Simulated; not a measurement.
# Sr2NiOsO6: a trial structure relaxed, part 2 of 2

Where does Sr2NiOsO6 go from the start given, K2NaCrF6 type (Fm-3m, No. 225)?

DFT PBE, scalar-relativistic, plane waves, PAW.

## 4. Relaxing cell and atoms

input.yaml reads:

```yaml
crystal:
  lattice:
    - [0.0, 3.9547343732, 3.9547343732]
    - [3.9547343732, 0.0, 3.9547343732]
    - [3.9547343732, 3.9547343732, 0.0]
  atoms:
    - { symbol: Sr, position: [0.25, 0.25, 0.25] }
    - { symbol: Sr, position: [0.75, 0.75, 0.75] }
    - { symbol: Ni, position: [0.0, 0.0, 0.0], spin: 1.83 }
    - { symbol: Os, position: [0.5, 0.5, 0.5], spin: 0.93 }
    - { symbol: O, position: [0.7441348475, 0.2558651525, 0.2558651525], spin: 0.15 }
    - { symbol: O, position: [0.2558651525, 0.7441348475, 0.2558651525], spin: 0.15 }
    - { symbol: O, position: [0.2558651525, 0.7441348475, 0.7441348475], spin: 0.15 }
    - { symbol: O, position: [0.7441348475, 0.2558651525, 0.7441348475], spin: 0.15 }
    - { symbol: O, position: [0.2558651525, 0.2558651525, 0.7441348475], spin: 0.15 }
    - { symbol: O, position: [0.7441348475, 0.7441348475, 0.2558651525], spin: 0.15 }
basis:
  ecutwfc: 420
kpoints:
  mp_grid: { grid: [8, 8, 8] }
hamiltonian:
  xc: pbe
scf:
  occupations: { method: gaussian, width: 0.1 }
output:
  forces: true
  stress: true
  eigenvalues: true
  populations: true
magnetization:
  spin_polarized: true
relax:
  adjacent_minimum: "off"
  f_tol: 0.01
  max_steps: 80
  cell: { stress_tol: 0.05 }
```

On the command line:

```
$ dft run input.yaml --threads 1 --pin off --max-ram 2560MiB --backend cpu --events-out ev --progress --plain --runs-dir out
```

Output:

```text
Warning: RAYON_NUM_THREADS=1 ignored (pool sized by the plan → 1); use --threads N
Engine: dft, aarch64-unknown-linux-gnu
Pseudopotentials: kind: paw
Pseudopotential: Sr, paw, valence charge 10, recommended cutoff 420 eV (normal), Sr.paw
Pseudopotential: Ni, paw, valence charge 18, recommended cutoff 420 eV (normal), Ni.paw
Pseudopotential: Os, paw, valence charge 16, recommended cutoff 420 eV (normal), Os.paw
Pseudopotential: O, paw, valence charge 6, recommended cutoff 420 eV (normal), O.paw
Functional definition: PBE
  parameter kappa = 0.804
  parameter beta = 0.06672455060314922
  exchange = pbe_x(kappa = kappa, mu = beta*pi^2/3)
  correlation = pbe_c(beta = beta)
Crystal: 10 atoms, lattice volume = 123.703 Å³
Basis set: ecut = 420 eV, 2421 PW (Γ), exchange–correlation on 80×80×80 points (8 copies of the dense FFT grid, shifted against one another)
Bands: 57, of which v1, the nominal top of the filled ones, is band 45 counted from 1 (44 counted from 0)
Symmetry: 48 space group operations
Space group: Fm-3m (ITA 225), of the structure as read, at distance tolerance 5.0e-5 Å
Magnetic group: BNS 225.116 (UNI 1618), of the structure as read, at distance tolerance 5.0e-5 Å
k-points: 29 of 512
Non-local potential: Sr, projectors of the file, l = 0: 3, l = 1: 2, l = 2: 2
Non-local potential: Ni, projectors of the file, l = 0: 3, l = 1: 2, l = 2: 3, l = 3: 1
Non-local potential: Os, projectors of the file, l = 0: 3, l = 1: 2, l = 2: 2, l = 3: 1
Non-local potential: O, projectors of the file, l = 0: 2, l = 1: 2, l = 2: 1
PAW form: soft (Blöchl's): semilocal exchange-correlation on the pseudo side does not see the compensation charge
PAW one-centre angular grid: Sr, 110 points (default); XC on 64 Gauss nodes
PAW one-centre angular grid: Ni, 590 points (default); XC on 64 Gauss nodes
PAW one-centre angular grid: Os, 590 points (default); XC on 64 Gauss nodes
PAW one-centre angular grid: O, 110 points (default); XC on 64 Gauss nodes
Initial density: superposition of atomic densities (chi_scale 0.1, normalization cell, long waves kept (reshape's long-wave potential 0.01 eV rms))
Starting moments: Σ|m| = 3.66 μB on 8 of 10 sites
Initial wavefunctions: pseudopotential atomic-orbital guess
Functional: x = pbe(κ = 0.804, μ = 0.2195149727645171), c = pbe(β = 0.06672455060314922)
SCF iter   1: F=—  HF=-27712.966526 eV  |F-HF|=—  |Δ(HF+E_count)|=         —  Δρ=1.03e-1 (↑5.73e-2 ↓1.03e-1)  dr2=3.24e1  dr2_m=1.01e0  M=2.569 μB ∫|m|=2.576 μB  β_m=0.30  ethr=3.10e-3  ⟨swp⟩=8.4  Hψ=15109  notcnv=0  defer=6
Mixer restart at iter 1: flushing history
preconditioner: auto → Kerker (q_TF=auto, 2.587 Å⁻¹)  [metal: Δε(μ)=0.022 eV  Ē_g=12.325 eV  σ=0.100 eV  W_gap=0.12  n_scr=26 (ndim 8)  ℏωp=27.9 eV  f_vac=0.000  D(μ)=5.42/eV (n_scr^D=58)]
spin=Collinear: Kerker preconditioning applied to the charge; magnetization (m = ρ↑ − ρ↓) channel mixes plain (no charge-response kernel on spin).
SCF iter   2: F=—  HF=-27714.314289 eV  |F-HF|=—  |Δ(HF+E_count)|=    1.35e0  Δρ=3.20e-2 (↑2.42e-2 ↓3.20e-2)  dr2=6.51e0  dr2_m=1.29e-1  M=3.151 μB ∫|m|=3.159 μB  β_m=0.35  ethr=3.10e-3  ⟨swp⟩=3.1  Hψ=7471  notcnv=0  defer=236
SCF iter   3: F=—  HF=-27717.053977 eV  |F-HF|=—  |Δ(HF+E_count)|=    2.74e0  Δρ=2.16e-2 (↑1.60e-2 ↓2.16e-2)  dr2=2.94e0  dr2_m=6.25e-2  M=3.245 μB ∫|m|=3.255 μB  β_m=0.49  ethr=3.10e-3  ⟨swp⟩=3.2  Hψ=4549  notcnv=0  defer=219
SCF iter   4: F=—  HF=-27719.902513 eV  |F-HF|=—  |Δ(HF+E_count)|=    2.85e0  Δρ=2.31e-2 (↑9.08e-3 ↓2.31e-2)  dr2=6.08e-1  dr2_m=1.48e-1  M=3.792 μB ∫|m|=3.810 μB  β_m=0.63  ethr=3.10e-3  ⟨swp⟩=3.5  Hψ=6663  notcnv=0  defer=219
SCF iter   5: F=—  HF=-27720.149475 eV  |F-HF|=—  |Δ(HF+E_count)|=   2.47e-1  Δρ=1.89e-2 (↑5.15e-3 ↓1.89e-2)  dr2=4.69e-1  dr2_m=9.51e-2  M=3.997 μB ∫|m|=4.026 μB  β_m=0.82  ethr=6.76e-4  ⟨swp⟩=3.2  Hψ=5765  notcnv=0  defer=219
SCF iter   6: F=—  HF=-27720.226664 eV  |F-HF|=—  |Δ(HF+E_count)|=   7.72e-2  Δρ=4.03e-3 (↑1.54e-3 ↓4.03e-3)  dr2=3.57e-2  dr2_m=5.14e-3  M=4.000 μB ∫|m|=4.035 μB  β_m=0.91  ethr=5.21e-4  ⟨swp⟩=2.2  Hψ=4555  notcnv=0  defer=219
SCF iter   7: F=—  HF=-27720.224737 eV  |F-HF|=—  |Δ(HF+E_count)|=         —  Δρ=1.94e-3 (↑8.35e-4 ↓1.94e-3)  dr2=4.03e-3  dr2_m=1.31e-3  M=4.000 μB ∫|m|=4.041 μB  β_m=0.91  ethr=3.97e-5  ⟨swp⟩=2.0  Hψ=5305  notcnv=0  defer=227
Mixer restart at iter 7: flushing history
SCF iter   8: F=—  HF=-27720.227374 eV  |F-HF|=—  |Δ(HF+E_count)|=   2.64e-3  Δρ=6.75e-4 (↑6.75e-4 ↓3.85e-4)  dr2=6.58e-4  dr2_m=6.91e-5  M=4.000 μB ∫|m|=4.040 μB  β_m=0.91  ethr=4.47e-6  ⟨swp⟩=2.0  Hψ=6050  notcnv=0  defer=219
SCF iter   9: F=—  HF=-27720.227533 eV  |F-HF|=—  |Δ(HF+E_count)|=   1.60e-4  Δρ=1.23e-3 (↑5.66e-4 ↓1.23e-3)  dr2=2.71e-3  dr2_m=1.37e-4  M=3.999 μB ∫|m|=4.039 μB  β_m=0.72  ethr=7.31e-7  ⟨swp⟩=2.0  Hψ=6053  notcnv=0  defer=226  recentre
SCF iter  10: F=—  HF=-27720.226911 eV  |F-HF|=—  |Δ(HF+E_count)|=   6.22e-4  Δρ=3.74e-4 (↑1.58e-4 ↓3.74e-4)  dr2=1.83e-4  dr2_m=1.78e-5  M=4.000 μB ∫|m|=4.040 μB  β_m=0.68  ethr=7.31e-7  ⟨swp⟩=2.0  Hψ=6044  notcnv=0  defer=219
SCF iter  11: F=—  HF=-27720.226930 eV  |F-HF|=—  |Δ(HF+E_count)|=   1.89e-5  Δρ=1.06e-4 (↑5.43e-5 ↓1.06e-4)  dr2=2.91e-5  dr2_m=1.59e-6  M=4.000 μB ∫|m|=4.040 μB  β_m=0.84  ethr=2.04e-7  ⟨swp⟩=2.0  Hψ=5903  notcnv=0  defer=219
SCF iter  12: F=—  HF=-27720.226798 eV  |F-HF|=—  |Δ(HF+E_count)|=   1.32e-4  Δρ=2.80e-5 (↑2.80e-5 ↓2.70e-5)  dr2=8.19e-6  dr2_m=1.19e-8  M=4.000 μB ∫|m|=4.040 μB  β_m=0.92  ethr=3.23e-8  ⟨swp⟩=2.4  Hψ=5042  notcnv=0  defer=219
SCF iter  13: F=—  HF=-27721.206896 eV  |F-HF|=—  |Δ(HF+E_count)|=         —  Δρ=5.11e-2 (↑5.11e-2 ↓5.08e-2)  dr2=2.16e-3  dr2_m=2.95e0  M=0.130 μB ∫|m|=3.205 μB  β_m=1.00  ethr=9.10e-9  ⟨swp⟩=2.1  Hψ=4630  notcnv=0  defer=219
Mixer restart at iter 13: flushing history
SCF iter  14: F=—  HF=-27720.045747 eV  |F-HF|=—  |Δ(HF+E_count)|=    1.16e0  Δρ=4.13e-3 (↑4.13e-3 ↓4.08e-3)  dr2=1.20e-3  dr2_m=1.88e-2  M=0.001 μB ∫|m|=3.394 μB  β_m=0.92  ethr=5.56e-5  ⟨swp⟩=2.9  Hψ=7004  notcnv=0  defer=322
SCF iter  15: F=—  HF=-27720.052593 eV  |F-HF|=—  |Δ(HF+E_count)|=   6.85e-3  Δρ=1.32e-3 (↑1.32e-3 ↓1.29e-3)  dr2=4.25e-3  dr2_m=7.85e-4  M=0.000 μB ∫|m|=3.417 μB  β_m=0.96  ethr=1.33e-6  ⟨swp⟩=2.8  Hψ=6869  notcnv=0  defer=194
SCF iter  16: F=—  HF=-27720.055201 eV  |F-HF|=—  |Δ(HF+E_count)|=         —  Δρ=3.20e-3 (↑1.65e-3 ↓3.20e-3)  dr2=1.71e-2  dr2_m=8.59e-4  M=0.000 μB ∫|m|=3.453 μB  ethr=1.33e-6  ⟨swp⟩=2.9  Hψ=6363  notcnv=0  defer=194
Mixer restart at iter 16: flushing history
SCF iter  17: F=—  HF=-27720.226797 eV  |F-HF|=—  |Δ(HF+E_count)|=         —  Δρ=3.20e-5 (↑9.23e-6 ↓3.20e-5)  dr2=1.82e-6  dr2_m=1.84e-7  M=4.000 μB ∫|m|=4.039 μB  β_m=0.96  ethr=9.10e-9  ⟨swp⟩=3.7  Hψ=5898  notcnv=0  defer=177
SCF iter  18: F=—  HF=-27720.226798 eV  |F-HF|=—  |Δ(HF+E_count)|=   3.27e-7  Δρ=4.51e-5 (↑2.17e-5 ↓4.51e-5)  dr2=3.28e-6  dr2_m=1.80e-7  M=4.000 μB ∫|m|=4.040 μB  β_m=0.68  ethr=2.02e-9  ⟨swp⟩=2.0  Hψ=6456  notcnv=0  defer=176
SCF iter  19: F=—  HF=-27720.226797 eV  |F-HF|=—  |Δ(HF+E_count)|=   5.65e-7  Δρ=3.73e-6 (↑3.73e-6 ↓2.91e-6)  dr2=3.90e-8  dr2_m=1.52e-9  M=4.000 μB ∫|m|=4.039 μB  β_m=0.61  ethr=2.02e-9  ⟨swp⟩=2.0  Hψ=5912  notcnv=0  defer=177
SCF iter  20: F=—  HF=-27720.226797 eV  |F-HF|=—  |Δ(HF+E_count)|=   1.90e-9  Δρ=3.67e-6 (↑1.16e-6 ↓3.67e-6)  dr2=3.37e-8  dr2_m=3.32e-9  M=4.000 μB ∫|m|=4.039 μB  β_m=0.80  ethr=4.33e-11  ⟨swp⟩=2.0  Hψ=5915  notcnv=0  defer=176
SCF iter  21: F=-27720.226797 eV  HF=-27720.226797 eV  |F-HF|=1.18e-8  |Δ(HF+E_count)|=   7.62e-9  Δρ=1.81e-6 (↑7.50e-7 ↓1.81e-6)  dr2=1.35e-8  dr2_m=4.87e-10  M=4.000 μB ∫|m|=4.039 μB  ethr=3.74e-11  ⟨swp⟩=9.3  Hψ=12730  notcnv=0
SCF 1 converged in 21 iterations: F = -27720.226797 eV  dr2 = 1.35e-8
relax step   1: F+E_penalty+E_count = -27720.22679707 eV  Δ(F+E_penalty+E_count) = +0.000e0 eV  max|allowed force component| = 1.059e-2 eV/Å  Δτ_max = 0.0000 Å  P = +0.148 GPa  Ω = 123.703 Å³  (21 SCF iters, dr2 threshold 1.00e-7 eV, accepted)
[... 15 lines left out ...]
relax step   2: F+E_penalty+E_count = -27720.22648817 eV  Δ(F+E_penalty+E_count) = +3.089e-4 eV  max|allowed force component| = 2.398e-3 eV/Å  Δτ_max = 0.0001 Å  P = -0.001 GPa  Ω = 123.802 Å³  energy of the carried Pulay correction = -3.574e-4 eV  (7 SCF iters, dr2 threshold 5.46e-8 eV, accepted)
[... 21 lines left out ...]
relax step   3: F+E_penalty+E_count = -27720.22668938 eV  Δ(F+E_penalty+E_count) = -2.012e-4 eV  max|allowed force component| = 2.413e-3 eV/Å  Δτ_max = 0.0000 Å  P = +0.004 GPa  Ω = 123.802 Å³  stress off target by 4.01e-3 GPa  SCF on the basis re-selected at this cell (its energy is not comparable with the rows above)  (13 SCF iters)
basis re-selected at this cell: Δ(F+E_penalty+E_count) = -2.012e-4 eV, ΔP = +0.005 GPa vs the last step (what re-selecting the basis moved, of the pressure what is left beyond the Pulay correction that the steps carried, after the strain that the cell walked since its last selection, with what the two solves' SCF thresholds leave and, on support functions, any second-order correction that the steps lacked; it is no measure of the basis error at this ecutwfc). This SCF's stress stands 4.01e-3 GPa from its target on what of the cell is left free (relax.cell.stress_tol is 5.00e-2 GPa) and its largest allowed force component is 2.41e-3 eV/Å (relax.f_tol is 1.00e-2 eV/Å): within both
SCF converged after 13 iterations
Magnetization: 3.9996 μB (46.9998 up, 43.0002 down)
Absolute magnetization: 4.0396 μB (∫|ρ↑−ρ↓|, with the PAW one-centre terms)
Spin contamination: 0.0108 ħ² per cell (⟨S²⟩ above its minimum at these occupations)
Per-site moments (μB) at R_I (Å): [(0.008642004888665214, 1.1539865881908928), (0.008642004888665015, 1.1539865881908926), (1.6618215286038855, 0.8349632600964739), (0.8505026965039504, 0.7967970661365861), (0.13474135222626538, 0.7967970661365861), (0.1347413522262654, 0.7967970661365861), (0.13474135222626532, 0.7967970661365864), (0.13474135222626535, 0.7967970661365864), (0.1347413522262654, 0.7967970661365861), (0.1347413522262653, 0.7967970661365864)]
Free energy (F): -27720.226689 eV
Harris-Foulkes:  -27720.226689 eV  (|F-HF|=7.28e-12)
Internal energy: -27720.206646 eV  (E = F + TS)
E sigma→0 (E₀):  -27720.216668 eV
Entropy (-TS):   -0.020043 eV (-2.004 meV/atom)
Fermi energy:    11.591546 eV
--- Per-component energies (eV) ---
  E_band       = -740.057507
  E_kinetic    = 2372.566684
  E_local      = -9339.135621  (includes V_loc(G=0)·N_el)
  E_nonlocal   = 1330.927453
  E_hartree    = 3600.559092
  E_xc         = -1138.134385
  E_vxc        = -1278.866974  (∫ρ·V_xc dr)
  E_paw        = -16977.925121  (= ΣΔE_a)
  E_vpaw       = -1026.682052  (= ΣTr[D̂ρ^β])
  E_aug_tail   = 0.015092  (compensation charges beyond the density's cutoff)
  E_ewald      = -7569.079839
  E_smearing   = -0.020043  (= −TS)
  E_closure    = -0.000000  (closes the sum)
  Σ components = -27720.226689   (vs F -27720.226689, Δ=0.00e0)
--- Forces (eV/Å), atoms counted from 1 ---
  atom   1  Sr     0.00000000     0.00000000    -0.00000000
  atom   2  Sr    -0.00000000    -0.00000000     0.00000000
  atom   3  Ni     0.00000000    -0.00000000     0.00000000
  atom   4  Os     0.00000000    -0.00000000    -0.00000000
  atom   5  O      0.00241329     0.00000000    -0.00000000
  atom   6  O     -0.00000000     0.00241329    -0.00000000
  atom   7  O     -0.00241329    -0.00000000     0.00000000
  atom   8  O      0.00000000    -0.00241329     0.00000000
  atom   9  O     -0.00000000     0.00000000     0.00241329
  atom  10  O      0.00000000     0.00000000    -0.00241329
  max |Σ_I F_I| component: 1.36e-17 eV/Å
--- Stress (GPa, compression-positive) ---
        0.004011      -0.000000      -0.000000
       -0.000000       0.004011       0.000000
       -0.000000       0.000000       0.004011
  P = ⅓ Tr σ = 0.0040 GPa (0.040 kbar)
--- Band table (eV; the first three rows and the last of 58) ---
  k-point 0 ↑: bands = ["-93.4960", "-77.0901", "-53.8604", "-53.8604", "-53.8604", "-36.5634", "-36.5634", "-36.5634", "-22.6396", "-22.5882", "-7.8987", "-6.8250", "-6.8250", "-6.4405", "-6.4405", "-6.4405", "-4.8510", "-4.8510", "-4.8510", "-4.6185", "-4.6185", "-4.6185", "3.7209", "4.3198", "4.3198", "5.1774", "5.1774", "5.1774", "6.6049", "6.6049", "6.6049", "8.6233", "8.6233", "8.6233", "8.7920", "8.7920", "8.7920", "9.1400", "9.1400", "9.3150", "9.3150", "9.3150", "9.9061", "9.9061", "9.9061", "11.4819", "11.4819", "11.4819", "15.5806", "15.5806", "15.6774", "16.9215", "16.9215", "16.9215", "16.9742", "16.9742", "18.3433"]
[... 3 lines left out ...]
--- Relaxed structure (2 steps of the walk, 2 accepted, 1 SCFs on fresh bases) ---
  F+E_penalty+E_count = -27720.22668938 eV   max|allowed force component| = 2.413e-3 eV/Å   (the final SCF, on the basis selected at the relaxed cell)
  cell:  # Å, volume = 123.8019 Å³
    - [0.0, 3.955782609049843, 3.955782609049843]
    - [3.955782609049843, 6.369215041119487e-36, 3.955782609049843]
    - [3.955782609049843, 3.955782609049843, -6.369215041119487e-36]
  atoms:
    - { symbol: Sr, position: [0.25, 0.25, 0.25] }
    - { symbol: Sr, position: [0.75, 0.75, 0.75] }
    - { symbol: Ni, position: [4.607937855223367e-36, -6.853824240591334e-22, 2.162909605513009e-36] }
    - { symbol: Os, position: [0.5, 0.5, 0.5] }
    - { symbol: O, position: [0.744152604192799, 0.25584739580720095, 0.25584739580720095] }
    - { symbol: O, position: [0.25584739580720095, 0.744152604192799, 0.25584739580720095] }
    - { symbol: O, position: [0.25584739580720084, 0.7441526041927992, 0.744152604192799] }
    - { symbol: O, position: [0.7441526041927992, 0.25584739580720084, 0.744152604192799] }
    - { symbol: O, position: [0.25584739580720095, 0.25584739580720095, 0.744152604192799] }
    - { symbol: O, position: [0.7441526041927992, 0.7441526041927992, 0.25584739580720084] }
--- Löwdin populations: 10 sites ---
  site symbol       q [e]    m [muB]
     0     Sr      8.3058     0.0184
     1     Sr      8.3058     0.0184
     2     Ni     16.7797     1.6040
     3     Os     14.2583     1.2168
     4      O      6.9327     0.1819
     5      O      6.9327     0.1819
     6      O      6.9327     0.1819
     7      O      6.9327     0.1819
     8      O      6.9327     0.1819
     9      O      6.9327     0.1819
  spilling = 0.008383 (of n_electrons = 90.000000)
```

Wall time 2.4 min (1 thread of Arm Neoverse V2, shared host); peak memory 0.76 GiB.

Step by step:

| step | energy from step 1 (eV/cell) | largest force component (eV/Å) | pressure (GPa) | volume (Å³) |
| --- | --- | --- | --- | --- |
| 1 | 0.0000 | 0.0106 | 0.15 | 123.70 |
| 2 | 0.0003 | 0.0024 | 0.00 | 123.80 |
| 3 | 0.0001 | 0.0024 | 0.00 | 123.80 |

Step 1 is the start. Step 3 repeats the geometry before it on a plane-wave basis chosen anew for that cell, so its energy need not be comparable with the rows above.

Lengths and angles in the start's conventional setting:

|  | before | after | change |
| --- | --- | --- | --- |
| a (Å) | 7.909 | 7.912 | 0.0 % |
| b (Å) | 7.909 | 7.912 | 0.0 % |
| c (Å) | 7.909 | 7.912 | 0.0 % |
| volume (Å³/atom) | 12.37 | 12.38 | +0.1 % |
| shortest distance (Å) | 1.931 | 1.932 | 0.0 % |
| space group (0.01 Å) | Fm-3m | Fm-3m | same |

The run keeps the 48 symmetry operations of the start, so it could not have lowered the symmetry.

Site by site:

```csv
atom,moment in the atom's sphere (μB),Löwdin electrons
Sr1,0.01,8.31
Sr2,0.01,8.31
Ni3,1.66,16.78
Os4,0.85,14.26
O5,0.13,6.93
O6,0.13,6.93
O7,0.13,6.93
O8,0.13,6.93
O9,0.13,6.93
O10,0.13,6.93
```

The Löwdin counts miss 0.75 of the 90 electrons, which the atomic orbitals do not span, so they are no charges.

## 5. Results

This closing draws on all 2 parts. Changes of volume or cell count from the first structure of part 1.

Formation energies count from the elements, computed with the same settings in runs not shown here.

```
                          quantity                                                                      value
               cell (conventional)  a = 7.912 Å, b = 7.912 Å, c = 7.912 Å, α = 90.00°, β = 90.00°, γ = 90.00°
                       space group                                                            Fm-3m (No. 225)
                            volume                                                              12.38 Å³/atom
                   gap on the mesh                                                               none (metal)
formation energy from the elements                                                             -1.770 eV/atom
                    largest moment                                                                    1.66 μB
```

The space group stayed Fm-3m, and from the first guess the volume went from 12.04 to 12.38 Å³/atom. With -1.77 eV/atom it lies under the elements, which doesn't yet make it stable against other compounds of them. The runs treat Os without spin-orbit coupling. Without a U such compounds often come out metallic though many are antiferromagnetic insulators.
